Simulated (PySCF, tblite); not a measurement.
# C₂₂H₃₁IN+: electronic excitations, NMR shifts

What do calculations give for the electronic excitations, NMR shifts of C₂₂H₃₁IN+ (`CN(C)c1cc(C(C)(C)C)ccc1[I+]c1ccc(C(C)(C)C)cc1`)?

Computed with tblite 0.8.0 and PySCF 2.14.0 and routines of our own; the level stands in each step. Atoms count from 0.

## 1. The starting structure

55 atoms, charge 1, multiplicity 1; geometry from: force field, distance geometry or constructed start.

## 2. Relaxing the molecule with GFN2-xTB

Job settings and geometry (Å):

```
{"job": {"kind": "relax", "xc": "GFN2-xTB", "basis": "xTB"}, "charge": 1, "multiplicity": 1}
C     -1.604300    -2.689700     0.557200
N     -2.013600    -1.816100    -0.553100
C     -2.223900    -2.418300    -1.861400
C     -2.600800    -0.539600    -0.253300
C     -3.994800    -0.388700    -0.302300
C     -4.607600     0.855000    -0.017000
C     -6.131700     1.070000    -0.069100
C     -6.907700    -0.208300    -0.454400
C     -6.633500     1.516300     1.322300
C     -6.467600     2.155300    -1.108300
C     -3.764200     1.933700     0.330100
C     -2.378700     1.778400     0.386800
C     -1.794800     0.546200     0.113700
I      0.321200     0.395200     0.120300
C      2.418000     0.251700     0.137300
C      3.031000    -0.979900    -0.106900
C      4.426700    -1.077300    -0.131300
C      5.241100     0.050600     0.090700
C      6.776700    -0.093300     0.065500
C      7.524100     1.236400     0.333200
C      7.215000    -1.100000     1.147800
C      7.217700    -0.606800    -1.325200
C      4.600000     1.296400     0.337800
C      3.197400     1.377800     0.347000
H     -1.325800    -2.085000     1.450900
H     -0.738700    -3.302000     0.263200
H     -2.450500    -3.356300     0.830100
H     -3.159300    -3.022800    -1.849100
H     -1.370300    -3.066500    -2.134400
H     -2.318900    -1.623800    -2.633300
H     -4.575300    -1.253500    -0.575600
H     -6.736600    -1.021700     0.282600
H     -8.006200    -0.014300    -0.481100
H     -6.612900    -0.563900    -1.464300
H     -7.740400     1.638100     1.318300
H     -6.365400     0.767600     2.091500
H     -6.200000     2.494500     1.615600
H     -6.023900     3.139400    -0.835300
H     -6.070100     1.862700    -2.108400
H     -7.569000     2.300900    -1.194100
H     -4.172700     2.907000     0.562600
H     -1.748300     2.622500     0.647700
H      2.434300    -1.860100    -0.295700
H      4.866200    -2.049700    -0.327500
H      7.260900     1.639600     1.336800
H      7.269500     1.993800    -0.447700
H      8.624900     1.083900     0.303500
H      6.869400    -0.768000     2.150500
H      8.326500    -1.195100     1.173700
H      6.807400    -2.115700     0.955400
H      8.325300    -0.691000    -1.380600
H      6.812200    -1.615000    -1.538300
H      6.872600     0.085600    -2.121300
H      5.146800     2.200600     0.502400
H      2.728800     2.337800     0.530100
```

On the command line:

```sh
$ OMP_NUM_THREADS=2 python large_run.py task.json out
```

This one command runs all jobs of the session in turn.

What it wrote:

```text
step      E/eV     max force
  0   -1881.65237    3.374
  1   -1882.10961    1.477
  2   -1882.30703    0.524
  3   -1882.36739    0.441
  4   -1882.40695    0.515
  5   -1882.44244    0.613
  6   -1882.50149    0.715
  7   -1882.55479    0.687
  8   -1882.60180    0.599
  9   -1882.63553    0.525
 10   -1882.66737    0.442
 11   -1882.70111    0.473
 12   -1882.72726    0.574
 13   -1882.74897    0.484
 14   -1882.76906    0.293
 15   -1882.78813    0.300
 16   -1882.80471    0.273
 17   -1882.81943    0.268
 18   -1882.83369    0.236
 19   -1882.84797    0.223
 20   -1882.86097    0.217
 21   -1882.87172    0.208
 22   -1882.88133    0.176
 23   -1882.89146    0.193
 24   -1882.90199    0.198
 25   -1882.91192    0.197
 26   -1882.92082    0.148
 27   -1882.92868    0.170
 28   -1882.93593    0.154
 29   -1882.94341    0.163
 30   -1882.95159    0.162
 31   -1882.96088    0.173
 32   -1882.97144    0.196
 33   -1882.98310    0.226
 34   -1882.99578    0.230
 35   -1883.00841    0.197
 36   -1883.01921    0.168
 37   -1883.02727    0.151
 38   -1883.03347    0.120
 39   -1883.03916    0.120
 40   -1883.04443    0.127
 41   -1883.04947    0.147
 42   -1883.05471    0.167
 43   -1883.06066    0.144
 44   -1883.06693    0.128
 45   -1883.07237    0.090
 46   -1883.07463    0.075
 47   -1883.07887    0.080
 48   -1883.08019    0.074
 49   -1883.08313    0.062
 50   -1883.08476    0.068
 51   -1883.08657    0.081
 52   -1883.08852    0.073
 53   -1883.09113    0.083
 54   -1883.09409    0.092
 55   -1883.09751    0.105
 56   -1883.10142    0.112
 57   -1883.10572    0.101
 58   -1883.10978    0.093
 59   -1883.11309    0.089
 60   -1883.11593    0.087
 61   -1883.11877    0.087
 62   -1883.12162    0.088
 63   -1883.12432    0.083
 64   -1883.12685    0.087
 65   -1883.12937    0.082
 66   -1883.13175    0.088
 67   -1883.13367    0.064
 68   -1883.13519    0.076
 69   -1883.13671    0.065
 70   -1883.13856    0.070
 71   -1883.14079    0.086
 72   -1883.14321    0.106
 73   -1883.14572    0.108
 74   -1883.14829    0.087
 75   -1883.15101    0.116
 76   -1883.15391    0.138
 77   -1883.15700    0.126
 78   -1883.16025    0.128
 79   -1883.16340    0.094
 80   -1883.16617    0.083
 81   -1883.16885    0.099
 82   -1883.17202    0.147
 83   -1883.17607    0.175
 84   -1883.18097    0.171
 85   -1883.18681    0.149
 86   -1883.19406    0.216
 87   -1883.20327    0.253
 88   -1883.21355    0.200
 89   -1883.22356    0.182
 90   -1883.23269    0.219
 91   -1883.24231    0.328
 92   -1883.25353    0.372
 93   -1883.26710    0.239
 94   -1883.27431    0.129
 95   -1883.28164    0.138
 96   -1883.28881    0.162
 97   -1883.29468    0.193
 98   -1883.29935    0.103
 99   -1883.30263    0.085
100   -1883.30574    0.085
101   -1883.30898    0.111
102   -1883.31330    0.099
103   -1883.31661    0.105
104   -1883.31954    0.086
105   -1883.32281    0.122
106   -1883.32636    0.109
107   -1883.32977    0.084
108   -1883.33270    0.084
109   -1883.33517    0.082
110   -1883.33726    0.099
111   -1883.33934    0.085
112   -1883.34159    0.082
113   -1883.34422    0.090
114   -1883.34601    0.088
115   -1883.34809    0.078
116   -1883.34996    0.070
117   -1883.35218    0.086
118   -1883.35475    0.112
119   -1883.35784    0.095
120   -1883.36129    0.109
121   -1883.36514    0.090
122   -1883.36912    0.106
123   -1883.37303    0.103
124   -1883.37675    0.109
125   -1883.38042    0.115
126   -1883.38403    0.104
127   -1883.38760    0.123
128   -1883.39117    0.119
129   -1883.39541    0.116
130   -1883.39885    0.087
131   -1883.40149    0.085
132   -1883.40402    0.096
133   -1883.40680    0.120
134   -1883.41026    0.120
135   -1883.41418    0.107
136   -1883.41769    0.095
137   -1883.42046    0.098
138   -1883.42293    0.089
139   -1883.42562    0.069
140   -1883.42853    0.084
141   -1883.43121    0.090
142   -1883.43449    0.080
143   -1883.43740    0.072
144   -1883.43991    0.066
145   -1883.44197    0.068
146   -1883.44368    0.066
147   -1883.44499    0.058
148   -1883.44611    0.051
149   -1883.44727    0.054
150   -1883.44861    0.054
151   -1883.44982    0.049
152   -1883.45075    0.041
153   -1883.45168    0.046
154   -1883.45259    0.043
155   -1883.45347    0.046
156   -1883.45437    0.050
157   -1883.45550    0.066
158   -1883.45672    0.079
159   -1883.45804    0.074
160   -1883.45932    0.076
161   -1883.46044    0.052
162   -1883.46151    0.076
163   -1883.46259    0.056
164   -1883.46377    0.053
165   -1883.46477    0.045
166   -1883.46565    0.056
167   -1883.46656    0.057
168   -1883.46745    0.048
169   -1883.46846    0.065
170   -1883.46960    0.068
171   -1883.47080    0.081
172   -1883.47192    0.065
173   -1883.47295    0.046
174   -1883.47396    0.060
175   -1883.47498    0.059
176   -1883.47599    0.056
177   -1883.47701    0.054
178   -1883.47815    0.052
179   -1883.47951    0.074
180   -1883.48114    0.078
181   -1883.48291    0.064
182   -1883.48460    0.065
183   -1883.48602    0.053
184   -1883.48728    0.065
185   -1883.48869    0.081
186   -1883.49047    0.080
187   -1883.49228    0.066
188   -1883.49383    0.061
189   -1883.49502    0.062
190   -1883.49624    0.072
191   -1883.49769    0.069
192   -1883.49944    0.063
193   -1883.50077    0.064
194   -1883.50221    0.063
195   -1883.50376    0.065
196   -1883.50546    0.063
197   -1883.50701    0.063
198   -1883.50812    0.051
199   -1883.50909    0.055
200   -1883.51026    0.054
201   -1883.51170    0.055
202   -1883.51304    0.066
203   -1883.51406    0.056
204   -1883.51514    0.046
205   -1883.51637    0.059
206   -1883.51775    0.078
207   -1883.51931    0.083
208   -1883.52068    0.070
209   -1883.52200    0.063
210   -1883.52334    0.080
211   -1883.52478    0.073
212   -1883.52619    0.079
213   -1883.52760    0.063
214   -1883.52902    0.061
215   -1883.53017    0.053
216   -1883.53124    0.056
217   -1883.53242    0.064
218   -1883.53386    0.069
219   -1883.53565    0.061
220   -1883.53704    0.075
221   -1883.53744    0.159
222   -1883.53955    0.101
223   -1883.54103    0.070
224   -1883.54389    0.066
225   -1883.54551    0.078
226   -1883.54716    0.077
227   -1883.54968    0.061
228   -1883.55141    0.067
229   -1883.55258    0.073
230   -1883.55365    0.078
231   -1883.55480    0.061
232   -1883.55608    0.065
233   -1883.55743    0.084
234   -1883.55893    0.070
235   -1883.56041    0.066
236   -1883.56166    0.049
237   -1883.56266    0.092
238   -1883.56406    0.059
239   -1883.56561    0.052
240   -1883.56684    0.059
241   -1883.56790    0.056
242   -1883.56897    0.047
243   -1883.56988    0.047
244   -1883.57096    0.060
245   -1883.57193    0.057
246   -1883.57285    0.051
247   -1883.57368    0.050
248   -1883.57451    0.057
249   -1883.57534    0.049
250   -1883.57622    0.049
251   -1883.57721    0.055
252   -1883.57830    0.058
253   -1883.57941    0.056
254   -1883.58076    0.050
255   -1883.58209    0.071
256   -1883.58339    0.087
257   -1883.58483    0.075
258   -1883.58632    0.058
259   -1883.58804    0.066
260   -1883.58928    0.057
261   -1883.59047    0.054
262   -1883.59142    0.066
263   -1883.59226    0.052
264   -1883.59306    0.050
265   -1883.59381    0.060
266   -1883.59446    0.038
267   -1883.59508    0.034
268   -1883.59556    0.032
269   -1883.59599    0.030
270   -1883.59635    0.036
271   -1883.59675    0.029
272   -1883.59718    0.029
273   -1883.59756    0.030
274   -1883.59789    0.024
275   -1883.59818    0.022
276   -1883.59846    0.024
277   -1883.59878    0.029
278   -1883.59915    0.029
279   -1883.59956    0.032
280   -1883.59996    0.032
281   -1883.60031    0.030
282   -1883.60064    0.028
283   -1883.60096    0.026
284   -1883.60130    0.028
285   -1883.60165    0.029
286   -1883.60203    0.037
287   -1883.60251    0.034
288   -1883.60306    0.038
289   -1883.60359    0.030
290   -1883.60406    0.029
291   -1883.60450    0.028
292   -1883.60489    0.029
293   -1883.60520    0.027
294   -1883.60541    0.022
295   -1883.60560    0.023
296   -1883.60582    0.021
297   -1883.60608    0.023
298   -1883.60632    0.029
299   -1883.60650    0.021
300   -1883.60665    0.018
```

Wall time 2.4 min (2 threads of Intel Xeon at 2.50GHz, shared host); peak memory 0.19 GiB.

Along the way:

```tsv
step	energy from step 0 (eV)	largest force (eV/Å)
0	0.0000	3.3739
1	-0.4572	1.4767
2	-0.6547	0.5236
3	-0.7150	0.4406
4	-0.7546	0.5152
5	-0.7901	0.6128
6	-0.8491	0.7156
7	-0.9024	0.6875
8	-0.9494	0.5989
34	-1.3434	0.2308
60	-1.4636	0.0873
86	-1.5417	0.2157
112	-1.6892	0.0819
138	-1.7706	0.0892
165	-1.8124	0.0455
191	-1.8453	0.0685
217	-1.8800	0.0643
243	-1.9175	0.0466
269	-1.9436	0.0298
296	-1.9534	0.0207
297	-1.9537	0.0227
298	-1.9540	0.0289
299	-1.9541	0.0219
300	-1.9543	0.0185
```

Close pairs (by a distance rule), those that changed most:

```tsv
bond	before (Å)	after (Å)	change (Å)
I13–C14	2.102	2.152	+0.050
C19–H45	1.117	1.087	-0.030
C17–C22	1.423	1.393	-0.030
C7–H32	1.116	1.087	-0.029
C20–H48	1.116	1.087	-0.029
C9–H39	1.114	1.086	-0.028
C9–H38	1.115	1.087	-0.028
C9–H37	1.113	1.086	-0.028
```

The next job starts from the end point, and lists it.

## 3. Infrared spectrum with GFN2-xTB

Job settings and geometry (Å):

```
{"job": {"kind": "ir", "xc": "GFN2-xTB", "basis": "xTB"}, "charge": 1, "multiplicity": 1}
C     -0.219083    -2.001159    -0.344705
N     -0.725325    -1.364362    -1.547773
C     -1.262842    -2.342280    -2.486554
C     -1.597357    -0.274184    -1.329665
C     -2.556877    -0.194330    -0.328896
C     -3.383535     0.917307    -0.188109
C     -4.430951     0.994266     0.908072
C     -4.765033    -0.386063     1.483530
C     -3.866524     1.877901     2.031210
C     -5.726358     1.616698     0.368439
C     -3.212613     1.983467    -1.072456
C     -2.257800     1.949401    -2.073208
C     -1.461115     0.828447    -2.164758
I      0.139486     0.656880    -3.582970
C      1.674691     0.356942    -2.105599
C      2.517831    -0.730249    -2.221827
C      3.477490    -0.919503    -1.245449
C      3.619751    -0.040889    -0.170937
C      4.676811    -0.308189     0.884568
C      4.872035     0.877387     1.833381
C      4.217187    -1.525756     1.702209
C      6.024635    -0.610970     0.214790
C      2.743653     1.039503    -0.098462
C      1.770098     1.252965    -1.061126
H      0.102900    -1.237808     0.361421
H      0.644157    -2.606978    -0.618450
H     -0.955391    -2.653240     0.137923
H     -2.064306    -2.942443    -2.041323
H     -0.458521    -3.008375    -2.794837
H     -1.659060    -1.837444    -3.366382
H     -2.658056    -1.036168     0.334821
H     -3.926023    -0.810350     2.030076
H     -5.592362    -0.293429     2.181932
H     -5.066426    -1.073362     0.696114
H     -4.593320     1.953343     2.835197
H     -2.950726     1.451815     2.435143
H     -3.649724     2.878977     1.667959
H     -5.602749     2.667376     0.123189
H     -6.064918     1.087667    -0.519282
H     -6.504936     1.549310     1.123149
H     -3.823705     2.866449    -0.986926
H     -2.135208     2.781528    -2.748562
H      2.433809    -1.417077    -3.048645
H      4.127885    -1.774235    -1.334180
H      3.981570     1.070704     2.426500
H      5.141957     1.776035     1.284020
H      5.680739     0.651520     2.523520
H      3.258067    -1.325787     2.175577
H      4.944918    -1.742078     2.479729
H      4.114180    -2.407477     1.074651
H      6.797386    -0.695218     0.973944
H      6.004237    -1.545511    -0.337512
H      6.298885     0.190622    -0.467076
H      2.808333     1.744137     0.713795
H      1.104040     2.098948    -0.983473
```

What it wrote:

```text
mode    cm-1     km/mol
  1     -23.4      0.01
  2       6.1      0.06
  3      13.3      0.12
  4      15.1      0.11
  5      33.6      0.05
  6      46.7      0.92
  7      67.3      1.15
  8      72.3      0.84
  9     111.0      0.42
 10     118.6      1.01
 11     125.7      0.01
 12     136.9      0.07
 13     162.4      0.07
 14     171.8      0.19
 15     184.0      0.74
 16     190.2      0.97
 17     193.8      1.25
 18     203.9      0.34
 19     210.6      0.03
 20     227.6      0.03
 21     229.4      0.05
 22     236.2      0.31
 23     263.8      0.14
 24     268.9      0.30
 25     298.1      0.04
 26     305.8      0.06
 27     308.3      0.11
 28     323.7      0.39
 29     326.4      2.94
 30     332.6      0.49
 31     336.6      0.81
 32     359.8      4.71
 33     368.7      0.06
 34     380.7      1.93
 35     385.6      2.23
 36     401.9      0.50
 37     406.0      1.31
 38     445.2      0.33
 39     450.3      3.23
 40     456.8      0.17
 41     509.7      1.53
 42     513.3      5.66
 43     525.4      6.33
 44     558.0      5.75
 45     562.4      1.66
 46     590.3      0.26
 47     641.1      3.13
 48     670.7      2.42
 49     671.7      0.29
 50     683.2     13.36
 51     726.8     11.44
 52     805.1     27.26
 53     820.5     17.34
 54     821.0      3.95
 55     847.9      0.69
 56     865.4      2.82
 57     877.0      0.73
 58     897.4      1.73
 59     905.7      0.10
 60     911.2      0.13
 61     920.9      0.21
 62     959.5      8.66
 63     960.0      5.78
 64     961.2     41.97
 65     962.4      2.80
 66     964.1     19.01
 67     965.7      0.01
 68     966.3     25.26
 69     966.5      5.98
 70     998.1     35.40
 71    1028.4      1.60
 72    1030.1      1.33
 73    1037.3      0.15
 74    1038.5      0.57
 75    1043.5      2.78
 76    1069.8      3.12
 77    1082.0      1.28
 78    1120.6     24.67
 79    1135.0     35.04
 80    1140.7      1.14
 81    1141.3     10.73
 82    1157.6      5.80
 83    1170.7      6.70
 84    1194.8     14.89
 85    1196.2      1.07
 86    1221.6      6.75
 87    1223.1      7.39
 88    1230.9      3.84
 89    1232.7      4.37
 90    1237.1      3.18
 91    1257.7      2.02
 92    1263.8     20.60
 93    1279.5     17.63
 94    1301.3      3.92
 95    1319.0     14.10
 96    1321.2      0.50
 97    1385.7      2.49
 98    1400.5      8.03
 99    1404.8      7.12
100    1406.2      8.31
101    1410.7     11.15
102    1412.0     13.95
103    1413.1      2.88
104    1422.5     14.30
105    1429.5     34.11
106    1431.5      4.60
107    1431.6      1.34
108    1439.9     44.75
109    1469.4      1.45
110    1479.1      5.68
111    1484.3      4.52
112    1485.0      1.46
113    1485.4      4.24
114    1487.2      1.40
115    1487.6      0.58
116    1492.9      1.40
117    1493.1      2.13
118    1494.2     14.84
119    1503.8      8.40
120    1506.5      7.25
121    1508.2      9.28
122    1508.5     10.65
123    1518.8      8.42
124    1522.6     10.86
125    1545.9     25.77
126    1556.6      2.59
127    1566.7      8.50
128    1571.9      5.72
129    2928.0     19.35
130    2930.6     53.77
131    3016.9      4.66
132    3020.8     21.37
133    3022.8     19.70
134    3029.8      5.95
135    3030.4      7.34
136    3032.6     19.93
137    3033.9     23.00
138    3035.7     39.78
139    3036.5     34.36
140    3039.2      3.81
141    3042.0     24.68
142    3042.0     29.06
143    3043.0     28.15
144    3045.6      0.77
145    3047.4     27.60
146    3048.3     13.58
147    3052.0     20.41
148    3054.0     16.41
149    3056.0     42.44
150    3056.8     31.52
151    3061.2     34.79
152    3061.6     23.96
153    3086.5      3.87
154    3097.7      0.64
155    3101.1      1.63
156    3116.7      2.54
157    3122.9      0.98
158    3124.4      1.34
159    3130.1      0.93
```

Wall time 2 min (2 threads of Intel Xeon at 2.50GHz, shared host); peak memory 0.19 GiB.

The strongest bands and the atoms that carry them (share of the mass-weighted mode):

```tsv
cm⁻¹	km/mol	atoms
961	42.0	
998	35.4	N1 17 %, C2 14 %, C12 14 %, H24 11 %
1135	35.0	C17 31 %
1440	44.8	C15 20 %, C23 17 %, C17 12 %
2931	53.8	H27 87 %
3036	39.8	H44 60 %, H46 12 %, H47 11 %
3056	42.4	H46 61 %, H51 13 %
3061	34.8	H51 45 %, H50 41 %
```

(Part 1 of 2 ends here.)
